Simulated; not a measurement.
# GaP (ordered beta-tin type): the structure under pressure, part 3 of 3

The task, for GaP (ordered beta-tin type): follow the structure under pressure.

DFT r2SCAN, scalar-relativistic, plane waves, PAW.

## 4. Cell and atoms relaxed at 12 GPa

It takes the final geometry of step 3.

input.yaml reads:

```yaml
crystal:
  lattice:
    - [-2.3258554369, 2.3258554369, 1.3062607162]
    - [2.3258554369, -2.3258554369, 1.3062607162]
    - [2.3258554369, 2.3258554369, -1.3062607162]
  atoms:
    - { symbol: Ga, position: [0.0, 0.0, 0.0] }
    - { symbol: P, position: [0.75, 0.25, 0.5] }
scf:
  occupations: { method: gaussian, width: 0.1 }
output:
  forces: true
  stress: true
  eigenvalues: true
hamiltonian:
  xc: r2scan
basis:
  ecutwfc: 500
kpoints:
  mp_grid: { grid: [16, 16, 16] }
relax:
  f_tol: 0.005
  max_steps: 60
  cell: { stress_tol: 0.05, p_target: 12 }
```

Command:

```
$ dft run input.yaml --threads 4 --pin off --max-ram 10240MiB --backend cpu --events-out ev --progress --plain --runs-dir out
```

The program printed:

```text
Warning: RAYON_NUM_THREADS=4 ignored (pool sized by the plan → 4); use --threads N
Engine: dft, x86_64-unknown-linux-gnu
Pseudopotentials: kind: paw
Pseudopotential: Ga, paw, valence charge 13, recommended cutoff 500 eV (meta_gga), Ga.paw
Pseudopotential: P, paw, valence charge 5, recommended cutoff 500 eV (meta_gga), P.paw
Functional definition: r2SCAN
  parameter k0 = 0.174
  parameter k1 = 0.065
  parameter a1 = 4.9479
  exchange = r2scan_x(k0 = k0, k1 = k1, a1 = a1)
  correlation = r2scan_c
Crystal: 2 atoms, lattice volume = 28.265 Å³
Basis set: ecut = 500 eV, 737 PW (Γ), exchange–correlation on 108×108×108 points (64 copies of the dense FFT grid, shifted against one another)
Bands: 13, of which v1, the nominal top of the filled ones, is band 9 counted from 1 (8 counted from 0)
Symmetry: 8 space group operations
Space group: I-4m2 (ITA 119), of the structure as read, at distance tolerance 3.0e-5 Å
k-points: 349 of 4096 (time reversal used)
Non-local potential: Ga, projectors of the file, l = 0: 2, l = 1: 2, l = 2: 3, l = 3: 1
Non-local potential: P, projectors of the file, l = 0: 2, l = 1: 2, l = 2: 2
PAW form: soft (Blöchl's): semilocal exchange-correlation on the pseudo side does not see the compensation charge
PAW frozen core: Ga, regenerated for the run's functional (the file was generated under x = pbe(κ = 0.804, μ = 0.2195149727645171), c = pbe(β = 0.06672455060314922))
PAW frozen core: P, regenerated for the run's functional (the file was generated under x = pbe(κ = 0.804, μ = 0.2195149727645171), c = pbe(β = 0.06672455060314922))
PAW one-centre angular grid: Ga, 590 points (default); XC on 160 Gauss nodes
PAW one-centre angular grid: P, 302 points (default); XC on 160 Gauss nodes
Initial density: superposition of atomic densities (neutral atoms: chi_scale 0, normalization atom), corrected by the library's trained network
Initial wavefunctions: pseudopotential atomic-orbital guess
Functional: x = r2scan, c = r2scan; τ floored in thin density (d = 2e-4 eV/Å³)
SCF iter   1: F=—  HF=-4549.006222 eV  |F-HF|=—  |Δ(HF+E_count)|=         —  Δρ=1.01e-2  dr2=1.68e-2  dr2_τ=8.54e-3  ethr=1.77e-3  ⟨swp⟩=6.0  Hψ=29462  notcnv=0
preconditioner: auto → none  [metal: Δε(μ)=0.026 eV  Ē_g=17.267 eV  σ=0.100 eV  W_gap=0.14  n_scr=4 (ndim 8)  ℏωp=29.6 eV  f_vac=0.000  D(μ)=0.44/eV (n_scr^D=0)  sad-step TF]
SCF iter   2: F=—  HF=-4549.057962 eV  |F-HF|=—  |Δ(HF+E_count)|=   5.17e-2  Δρ=3.36e-3  dr2=1.50e-3  dr2_τ=1.14e-4  ethr=9.35e-5  ⟨swp⟩=2.0  Hψ=11806  notcnv=0  defer=60
SCF iter   3: F=—  HF=-4549.058163 eV  |F-HF|=—  |Δ(HF+E_count)|=   2.00e-4  Δρ=2.23e-3  dr2=6.33e-4  dr2_τ=1.86e-5  ethr=8.35e-6  ⟨swp⟩=2.0  Hψ=6243  notcnv=0  defer=60
SCF iter   4: F=—  HF=-4549.058495 eV  |F-HF|=—  |Δ(HF+E_count)|=   3.32e-4  Δρ=4.67e-4  dr2=1.10e-4  dr2_τ=2.80e-6  ethr=3.52e-6  ⟨swp⟩=2.0  Hψ=5907  notcnv=0  defer=60
SCF iter   5: F=—  HF=-4549.058464 eV  |F-HF|=—  |Δ(HF+E_count)|=   3.09e-5  Δρ=6.94e-5  dr2=1.45e-6  dr2_τ=2.59e-8  ethr=6.11e-7  ⟨swp⟩=2.0  Hψ=5401  notcnv=0  defer=60
SCF iter   6: F=—  HF=-4549.058464 eV  |F-HF|=—  |Δ(HF+E_count)|=   3.58e-7  Δρ=2.10e-5  dr2=9.60e-8  dr2_τ=3.09e-9  ethr=5.56e-10  ⟨swp⟩=5.2  Hψ=25305  notcnv=0
SCF iter   7: F=-4549.058464 eV  HF=-4549.058464 eV  |F-HF|=2.03e-9  |Δ(HF+E_count)|=   9.31e-8  Δρ=4.34e-6  dr2=7.44e-9  dr2_τ=7.26e-11  ethr=5.33e-10  ⟨swp⟩=2.9  Hψ=16499  notcnv=0
SCF 1 converged in 7 iterations: F = -4549.058464 eV  dr2 = 7.44e-9
relax step   1: F+E_penalty+E_count = -4549.05846433 eV  Δ(F+E_penalty+E_count) = +0.000e0 eV  max|allowed force component| = 5.551e-17 eV/Å  Δτ_max = 0.0000 Å  P = +17.999 GPa  Ω = 28.265 Å³  (7 SCF iters, dr2 threshold 1.00e-7 eV, accepted)
Crystal: 2 atoms, lattice volume = 29.254 Å³
Basis set: ecut = 500 eV, 757 PW (Γ), exchange–correlation on 108×108×108 points (64 copies of the dense FFT grid, shifted against one another)
Initial density: handed on by an earlier stage of this run
Initial wavefunctions: those handed on with the density
iter 1 solved again at ethr=3.08e-6 eV; its pass at ethr=3.10e-3 eV (dr2=5.54e-4 eV) is discarded
SCF iter   1: F=—  HF=-4549.141267 eV  |F-HF|=—  |Δ(HF+E_count)|=         —  Δρ=1.48e-3  dr2=5.58e-4  dr2_τ=2.28e-3  ethr=3.08e-6  ⟨swp⟩=2.2  Hψ=34888  notcnv=0
preconditioner: auto → none  [metal: Δε(μ)=0.009 eV  Ē_g=16.921 eV  σ=0.100 eV  W_gap=0.05  n_scr=4 (ndim 8)  ℏωp=29.1 eV  f_vac=0.000  D(μ)=0.52/eV (n_scr^D=0)]
SCF iter   2: F=—  HF=-4549.152670 eV  |F-HF|=—  |Δ(HF+E_count)|=   1.14e-2  Δρ=1.21e-3  dr2=6.38e-4  dr2_τ=1.82e-5  ethr=3.08e-6  ⟨swp⟩=2.0  Hψ=7890  notcnv=0
SCF iter   3: F=—  HF=-4549.152548 eV  |F-HF|=—  |Δ(HF+E_count)|=   1.22e-4  Δρ=6.97e-4  dr2=1.27e-4  dr2_τ=2.36e-6  ethr=3.08e-6  ⟨swp⟩=1.8  Hψ=5249  notcnv=0
SCF iter   4: F=—  HF=-4549.152583 eV  |F-HF|=—  |Δ(HF+E_count)|=   3.43e-5  Δρ=2.75e-4  dr2=1.54e-5  dr2_τ=2.07e-7  ethr=7.06e-7  ⟨swp⟩=3.0  Hψ=7720  notcnv=0
SCF iter   5: F=—  HF=-4549.152587 eV  |F-HF|=—  |Δ(HF+E_count)|=   3.95e-6  Δρ=1.72e-4  dr2=1.78e-5  dr2_τ=1.82e-7  ethr=8.58e-8  ⟨swp⟩=2.0  Hψ=7686  notcnv=0
SCF iter   6: F=—  HF=-4549.152581 eV  |F-HF|=—  |Δ(HF+E_count)|=   5.20e-6  Δρ=3.29e-5  dr2=4.91e-7  dr2_τ=5.23e-9  ethr=8.58e-8  ⟨swp⟩=2.0  Hψ=5555  notcnv=0
SCF iter   7: F=-4549.152581 eV  HF=-4549.152581 eV  |F-HF|=6.01e-9  |Δ(HF+E_count)|=   8.35e-8  Δρ=5.90e-6  dr2=1.39e-8  dr2_τ=1.25e-10  ethr=1.11e-9  ⟨swp⟩=6.7  Hψ=22933  notcnv=0
SCF 2 converged in 7 iterations: F = -4549.152581 eV  dr2 = 1.39e-8
relax step   2: F+E_penalty+E_count = -4549.15258132 eV  Δ(F+E_penalty+E_count) = -9.412e-2 eV  max|allowed force component| = 5.898e-17 eV/Å  Δτ_max = 0.0000 Å  P = +12.733 GPa  Ω = 29.254 Å³  energy of the carried Pulay correction = -3.639e-4 eV  (7 SCF iters, dr2 threshold 2.00e-7 eV, accepted)
Crystal: 2 atoms, lattice volume = 29.399 Å³
iter 1 solved again at ethr=7.20e-8 eV; its pass at ethr=3.10e-3 eV (dr2=1.30e-5 eV) is discarded
SCF iter   1: F=—  HF=-4549.163448 eV  |F-HF|=—  |Δ(HF+E_count)|=         —  Δρ=2.01e-4  dr2=1.15e-5  dr2_τ=4.49e-5  ethr=7.20e-8  ⟨swp⟩=2.4  Hψ=31178  notcnv=0
preconditioner: auto → none  [metal: Δε(μ)=0.013 eV  Ē_g=16.884 eV  σ=0.100 eV  W_gap=0.07  n_scr=4 (ndim 8)  ℏωp=29.1 eV  f_vac=0.000  D(μ)=0.52/eV (n_scr^D=0)]
SCF iter   2: F=—  HF=-4549.163673 eV  |F-HF|=—  |Δ(HF+E_count)|=   2.25e-4  Δρ=1.68e-4  dr2=1.23e-5  dr2_τ=3.52e-7  ethr=6.37e-8  ⟨swp⟩=2.0  Hψ=7669  notcnv=0
SCF iter   3: F=—  HF=-4549.163671 eV  |F-HF|=—  |Δ(HF+E_count)|=   2.29e-6  Δρ=9.71e-5  dr2=2.47e-6  dr2_τ=4.66e-8  ethr=6.37e-8  ⟨swp⟩=1.8  Hψ=5275  notcnv=0
SCF iter   4: F=—  HF=-4549.163671 eV  |F-HF|=—  |Δ(HF+E_count)|=   7.44e-7  Δρ=3.84e-5  dr2=3.21e-7  dr2_τ=4.32e-9  ethr=1.37e-8  ⟨swp⟩=3.0  Hψ=7727  notcnv=0
SCF iter   5: F=—  HF=-4549.163671 eV  |F-HF|=—  |Δ(HF+E_count)|=   7.22e-8  Δρ=2.44e-5  dr2=3.59e-7  dr2_τ=3.55e-9  ethr=1.11e-9  ⟨swp⟩=6.8  Hψ=24018  notcnv=0
SCF iter   6: F=-4549.163671 eV  HF=-4549.163671 eV  |F-HF|=4.58e-9  |Δ(HF+E_count)|=   1.01e-7  Δρ=4.46e-6  dr2=8.84e-9  dr2_τ=9.03e-11  ethr=1.11e-9  ⟨swp⟩=3.0  Hψ=17533  notcnv=0
SCF 3 converged in 6 iterations: F = -4549.163671 eV  dr2 = 8.84e-9
relax step   3: F+E_penalty+E_count = -4549.16367132 eV  Δ(F+E_penalty+E_count) = -1.109e-2 eV  max|allowed force component| = 8.327e-17 eV/Å  Δτ_max = 0.0000 Å  P = +12.034 GPa  Ω = 29.399 Å³  energy of the carried Pulay correction = -4.157e-4 eV  (6 SCF iters, dr2 threshold 2.00e-7 eV, accepted)
Crystal: 2 atoms, lattice volume = 29.407 Å³
iter 1 solved again at ethr=1.29e-9 eV; its pass at ethr=3.10e-3 eV (dr2=2.33e-7 eV) is discarded
SCF iter   1: F=—  HF=-4549.164288 eV  |F-HF|=—  |Δ(HF+E_count)|=         —  Δρ=2.24e-5  dr2=2.25e-7  dr2_τ=1.75e-7  ethr=1.29e-9  ⟨swp⟩=2.0  Hψ=31035  notcnv=0
preconditioner: auto → none  [metal: Δε(μ)=0.013 eV  Ē_g=16.881 eV  σ=0.100 eV  W_gap=0.08  n_scr=4 (ndim 8)  ℏωp=29.1 eV  f_vac=0.000  D(μ)=0.52/eV (n_scr^D=0)]
SCF iter   2: F=—  HF=-4549.164289 eV  |F-HF|=—  |Δ(HF+E_count)|=   7.21e-7  Δρ=1.11e-5  dr2=5.92e-8  dr2_τ=2.44e-9  ethr=1.25e-9  ⟨swp⟩=2.0  Hψ=6008  notcnv=0
SCF iter   3: F=-4549.164289 eV  HF=-4549.164289 eV  |F-HF|=1.95e-9  |Δ(HF+E_count)|=   1.40e-8  Δρ=4.83e-6  dr2=5.65e-9  dr2_τ=1.14e-10  ethr=5.88e-11  ⟨swp⟩=4.0  Hψ=21998  notcnv=0
SCF 4 converged in 3 iterations: F = -4549.164289 eV  dr2 = 5.65e-9
relax step   4: F+E_penalty+E_count = -4549.16428851 eV  Δ(F+E_penalty+E_count) = -6.172e-4 eV  max|allowed force component| = 8.327e-17 eV/Å  Δτ_max = 0.0000 Å  P = +11.996 GPa  Ω = 29.407 Å³  energy of the carried Pulay correction = -4.186e-4 eV  (3 SCF iters, dr2 threshold 1.06e-8 eV, accepted)
Initial wavefunctions: pseudopotential atomic-orbital guess (no wavefunctions were taken with the density)
iter 1 solved again at ethr=5.72e-7 eV; its pass at ethr=3.10e-3 eV (dr2=1.03e-4 eV) is discarded
SCF iter   1: F=—  HF=-4549.164682 eV  |F-HF|=—  |Δ(HF+E_count)|=         —  Δρ=1.68e-4  dr2=5.13e-7  dr2_τ=2.28e-7  ethr=5.72e-7  ⟨swp⟩=2.6  Hψ=40201  notcnv=0
preconditioner: auto → none  [metal: Δε(μ)=0.014 eV  Ē_g=16.882 eV  σ=0.100 eV  W_gap=0.08  n_scr=4 (ndim 8)  ℏωp=29.1 eV  f_vac=0.000  D(μ)=0.52/eV (n_scr^D=0)]
SCF iter   2: F=—  HF=-4549.164726 eV  |F-HF|=—  |Δ(HF+E_count)|=   4.38e-5  Δρ=8.90e-5  dr2=2.45e-7  dr2_τ=2.90e-7  ethr=2.85e-9  ⟨swp⟩=2.0  Hψ=7741  notcnv=0
SCF iter   3: F=—  HF=-4549.164740 eV  |F-HF|=—  |Δ(HF+E_count)|=   1.47e-5  Δρ=1.67e-5  dr2=4.11e-8  dr2_τ=9.95e-9  ethr=1.36e-9  ⟨swp⟩=2.0  Hψ=7708  notcnv=0
SCF iter   4: F=—  HF=-4549.164741 eV  |F-HF|=—  |Δ(HF+E_count)|=   4.24e-7  Δρ=4.76e-6  dr2=9.81e-10  dr2_τ=6.33e-10  ethr=2.28e-10  ⟨swp⟩=2.0  Hψ=7729  notcnv=0
SCF iter   5: F=—  HF=-4549.164741 eV  |F-HF|=—  |Δ(HF+E_count)|=   3.41e-8  Δρ=6.33e-7  dr2=5.18e-11  dr2_τ=2.60e-12  ethr=5.45e-12  ⟨swp⟩=2.8  Hψ=7413  notcnv=0
SCF iter   6: F=-4549.164741 eV  HF=-4549.164741 eV  |F-HF|=5.46e-12  |Δ(HF+E_count)|=  1.06e-10  Δρ=8.40e-8  dr2=4.49e-13  dr2_τ=1.32e-13  ethr=1.00e-12  ⟨swp⟩=7.3  Hψ=24279  notcnv=0
SCF 5 converged in 6 iterations: F = -4549.164741 eV  dr2 = 4.49e-13
relax step   5: F+E_penalty+E_count = -4549.16474082 eV  Δ(F+E_penalty+E_count) = -4.523e-4 eV  max|allowed force component| = 8.327e-17 eV/Å  Δτ_max = 0.0000 Å  P = +12.004 GPa  Ω = 29.407 Å³  stress off target by 3.04e-2 GPa  SCF on the basis re-selected at this cell (its energy is not comparable with the rows above)  (6 SCF iters)
basis re-selected at this cell: Δ(F+E_penalty+E_count) = -4.523e-4 eV, ΔP = +0.008 GPa vs the last step (what re-selecting the basis moved, of the pressure what is left beyond the Pulay correction that the steps carried, after the strain that the cell walked since its last selection, with what the two solves' SCF thresholds leave and, on support functions, any second-order correction that the steps lacked; it is no measure of the basis error at this ecutwfc). This SCF's stress stands 3.04e-2 GPa from its target on what of the cell is left free (relax.cell.stress_tol is 5.00e-2 GPa) and its largest allowed force component is 8.33e-17 eV/Å (relax.f_tol is 5.00e-3 eV/Å): within both
SCF converged after 6 iterations
Free energy (F): -4549.164741 eV
Harris-Foulkes:  -4549.164741 eV  (|F-HF|=5.46e-12)
Internal energy: -4549.162159 eV  (E = F + TS)
E sigma→0 (E₀):  -4549.163450 eV
Entropy (-TS):   -0.002582 eV (-1.291 meV/atom)
Fermi energy:    12.138164 eV
--- Per-component energies (eV) ---
  E_band       = 9.105697
  E_kinetic    = 188.794836
  E_local      = -1885.668979  (includes V_loc(G=0)·N_el)
  E_nonlocal   = 459.380810
  E_hartree    = 898.984671
  E_xc         = -122.768475
  E_vxc        = -127.563941  (∫ρ·V_xc dr)
  E_paw        = -2578.109337  (= ΣΔE_a)
  E_vpaw       = -430.038746  (= ΣTr[D̂ρ^β])
  E_aug_tail   = -0.000040  (compensation charges beyond the density's cutoff)
  E_vtau       = 6.232421  (kinetic-family band-sum trace: ∫τ·v_τ [+ j·A + Jᵃ·Aᵃ] dr)
  E_ewald      = -1509.031732
  E_core_change = -0.743912  (= ΣΔE_core)
  E_smearing   = -0.002582  (= −TS)
  E_closure    = -0.000000  (closes the sum)
  Σ components = -4549.164741   (vs F -4549.164741, Δ=0.00e0)
--- Forces (eV/Å), atoms counted from 1 ---
  atom   1  Ga     0.00000000     0.00000000     0.00000000
  atom   2  P     -0.00000000     0.00000000     0.00000000
  max |Σ_I F_I| component: 5.55e-17 eV/Å
--- Stress (GPa, compression-positive) ---
       11.990617       0.000000       0.000000
        0.000000      11.990617       0.000000
        0.000000       0.000000      12.030352
  P = ⅓ Tr σ = 12.0039 GPa (120.039 kbar)
--- Band table (eV; the first three rows and the last of 349) ---
  k-point 0: bands = ["-4.0411", "-3.6841", "-3.6603", "-3.5696", "-3.5255", "-3.5255", "8.8866", "8.8866", "9.9961", "15.4692", "17.8003", "22.3619", "22.3619"]
  k-point 1: bands = ["-4.0289", "-3.6821", "-3.6633", "-3.5536", "-3.5243", "-3.5044", "8.0698", "8.9404", "10.6940", "15.7043", "17.7501", "21.2167", "22.0811"]
  k-point 2: bands = ["-4.0023", "-3.6768", "-3.6718", "-3.5450", "-3.5211", "-3.3920", "6.8455", "9.1003", "11.5671", "16.3876", "17.6003", "19.9594", "21.4434"]
  k-point 348: bands = ["-4.1011", "-3.9604", "-3.5348", "-3.5019", "-3.5019", "0.9221", "4.6493", "4.6493", "5.0907", "16.2943", "18.7035", "25.7894", "25.7894"]
--- Relaxed structure (4 steps of the walk, 4 accepted, 1 SCFs on fresh bases) ---
  F+E_penalty+E_count = -4549.16474082 eV   max|allowed force component| = 8.327e-17 eV/Å   (the final SCF, on the basis selected at the relaxed cell)
  cell:  # Å, volume = 29.4068 Å³
    - [-2.351574544723227, 2.351574544723227, 1.3294460628285976]
    - [2.351574544723227, -2.351574544723227, 1.3294460628285976]
    - [2.351574544723227, 2.351574544723227, -1.3294460628285976]
  atoms:
    - { symbol: Ga, position: [1.0832189862132807e-35, -8.394098355572682e-35, -9.153859412032175e-35] }
    - { symbol: P, position: [0.7500000000000001, 0.24999999999999994, 0.5000000000000001] }
```

Run time: 52 s. Hardware: 4 threads of Intel Xeon at 2.70GHz, shared host; peak memory 0.66 GiB.

Relaxation path:

| step | energy from step 1 (eV/cell) | largest force component (eV/Å) | pressure (GPa) | volume (Å³) |
| --- | --- | --- | --- | --- |
| 1 | 0.0000 | 0.0000 | 18.00 | 28.27 |
| 2 | -0.0941 | 0.0000 | 12.73 | 29.25 |
| 3 | -0.1052 | 0.0000 | 12.03 | 29.40 |
| 4 | -0.1058 | 0.0000 | 12.00 | 29.41 |
| 5 | -0.1063 | 0.0000 | 12.00 | 29.41 |

Step 1 is the start. Step 5 repeats the geometry before it on a plane-wave basis chosen anew for that cell, so its energy need not be comparable with the rows above.

Lengths and angles in the start's conventional setting:

«Before» is this run's own start.

|  | before | after | change |
| --- | --- | --- | --- |
| a (Å) | 4.652 | 4.703 | +1.1 % |
| b (Å) | 4.652 | 4.703 | +1.1 % |
| c (Å) | 2.613 | 2.659 | +1.8 % |
| volume (Å³/atom) | 14.13 | 14.70 | +4.0 % |
| shortest distance (Å) | 2.416 | 2.444 | +1.2 % |
| space group (0.01 Å) | I-4m2 | I-4m2 | same |

Forces and stress were held to the start's 8 operations: a distortion of lower symmetry was not tested.

## 5. The runs side by side

What follows sums up all 3 parts.

```
step  volume (Å³/atom)  pressure (GPa)  energy above the lowest (meV/atom)  gap on the mesh (eV)     time
   2             13.66            24.0                               114.7                  0.00  2.2 min
   3             14.13            18.0                                53.1                  0.00     52 s
   4             14.70            12.0                                 0.0                  0.00     52 s
```

From 12 to 24 GPa the volume falls by 7.1 %; both ends are metals on the mesh. The space group stays I-4m2, which the runs' symmetry holds.
